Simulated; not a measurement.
# HF/3-21G run of C3H2F4 (2,3,3,3-tetrafluoropropene)

What is the electronic atomisation energy of C3H2F4 (2,3,3,3-tetrafluoropropene) at HF/3-21G? 

Program for the calculation: unnamed code.

50 further runs of the same task are left out: 50 set aside as unsound or not needed.

**1. The molecule**

C3H2F4: 9 atoms, total charge 0, spin state singlet. As SMILES, `C=C(F)C(F)(F)F`. The shape is that of a PBE0-D4/def2-TZVP optimisation.

Bond lengths: C1–C2 1.315 Å, C2–F3 1.331 Å, C2–C4 1.505 Å, C4–F5 1.335 Å, C4–F6 1.332 Å, C4–F7 1.335 Å, C1–H8 1.082 Å, C1–H9 1.079 Å. Some angles: C1–C2–F3 123.0°, C1–C2–C4 125.9°, F3–C2–C4 111.1°, C2–C4–F5 110.9°, C2–C4–F6 111.2°, C2–C4–F7 110.9°, F5–C4–F6 108.1°, F5–C4–F7 107.4°, F6–C4–F7 108.1°, C2–C1–H8 120.5°.

**2. The energy at HF/3-21G**

Contents of job.yaml:

```yaml
crystal:
  periodic: [false, false, false]
  atoms:
    - symbol: C
      position_ang: [0.141300, -0.942200, 1.073600]
    - symbol: C
      position_ang: [-0.034700, -0.525700, -0.161700]
    - symbol: F
      position_ang: [-0.225800, -1.353100, -1.186000]
    - symbol: C
      position_ang: [-0.050500, 0.909300, -0.615200]
    - symbol: F
      position_ang: [-1.218900, 1.216800, -1.184200]
    - symbol: F
      position_ang: [0.143300, 1.739700, 0.407600]
    - symbol: F
      position_ang: [0.905600, 1.134000, -1.519800]
    - symbol: H
      position_ang: [0.136100, -1.999400, 1.302000]
    - symbol: H
      position_ang: [0.292200, -0.225700, 1.866800]
basis:
  gaussian:
    orbitals: 3-21G.json
hamiltonian:
  xc: hf
accuracy: high
output:
  orbitals: {seedname: orbitals}
```

The basis set 3-21G is read from a file made from the Basis Set Exchange's data (not shown).

Run with:

```sh
$ dft run job.yaml --threads 1 --pin off --max-ram 3480MiB --events-out events.jsonl --progress --plain --runs-dir runs
```

What it wrote:

```text
Warning: RAYON_NUM_THREADS=1 ignored (pool sized by the plan → 1); use --threads N
Functional definition: HF
  name "HF"
  exchange = exact_x
  correlation = 0
1521 factors; integrals over basis functions are off by at most 1.3e-8 eV
mean field evaluation 1: about -13865.0290 eV, gradient 4.5e1 eV
mean field evaluation 2: about -13865.5681 eV, gradient 4.6e1 eV
mean field evaluation 4: about -13870.2436 eV, gradient 3.2e0 eV
mean field evaluation 8: about -13870.3035 eV, gradient 2.4e-1 eV
mean field evaluation 16: about -13870.3040 eV, gradient 3.0e-8 eV
mean field -13870.30395132 eV, -509.7242685813 hartree, gradient 8.2e-8 eV, S^2 0.000000; 0 other end points of the search recorded, 0 dependent functions left out
reference -13870.30395132 eV, -509.7242685813 hartree; 28, 28 occupied and 39, 39 virtual orbitals, 1521 factors
Total energy: -13870.30395132 eV, -509.7242685813 hartree
```

It took 1.1 s on 1 thread of Arm Neoverse V2, shared host; peak memory 0.16 GiB.

**3. The C atom at the same level**

Contents of job.yaml:

```yaml
crystal:
  periodic: [false, false, false]
  atoms:
    - {symbol: C, position_ang: [0.000000, 0.000000, 0.000000]}
basis:
  gaussian:
    orbitals: 3-21G.json
magnetization:
  spin_polarized: true
  initial_magnetization: 2
hamiltonian:
  xc: hf
accuracy: high
```

The basis set 3-21G is read from a file made from the Basis Set Exchange's data (not shown).

Run the same way, it converges to -37.48107 Eh (log not shown).

**4. The F atom at the same level**

Contents of job.yaml:

```yaml
crystal:
  periodic: [false, false, false]
  atoms:
    - symbol: F
      position_ang: [0.000000, 0.000000, 0.000000]
basis:
  gaussian: {orbitals: 3-21G.json}
magnetization: {spin_polarized: true, initial_magnetization: 1}
hamiltonian: {xc: hf}
accuracy: high
```

The basis set 3-21G is read from a file made from the Basis Set Exchange's data (not shown).

Run the same way, it converges to -98.84501 Eh (log not shown).

**5. The H atom**

Contents of molecule.yaml:

```yaml
crystal:
  periodic: [false, false, false]
  atoms:
    - {symbol: H, position_ang: [0.000000, 0.000000, 0.000000]}
basis:
  gaussian: {orbitals: 3-21G.json}
magnetization: {spin_polarized: true, initial_magnetization: 1}
hamiltonian: {xc: hf}
accuracy: high
```

The basis set 3-21G is read from a file made from the Basis Set Exchange's data (not shown).

Run the same way, it converges to -0.49620 Eh (log not shown).

**6. Results**

At HF/3-21G:

```
                     quantity          value
       molecule: total energy  -509.72427 Eh
        molecule: HOMO energy      -11.52 eV
        molecule: LUMO energy        3.57 eV
      molecule: HOMO–LUMO gap       15.08 eV
         C atom: total energy   -37.48107 Eh
                 C atom: ⟨S²⟩          2.001
         F atom: total energy   -98.84501 Eh
                 F atom: ⟨S²⟩          0.750
         H atom: total energy    -0.49620 Eh
                 H atom: ⟨S²⟩          0.750
electronic atomisation energy      24.725 eV
```

**Reading.** Taking the molecule apart into free atoms costs 24.72 eV (2386 kJ/mol), before zero-point energy and without spin-orbit coupling. Hartree–Fock lacks the correlation of the bonding pairs, which as a rule makes this value much too low; in minimal bases other errors can mask that. The basis has no polarisation functions, which makes bonds too weak.
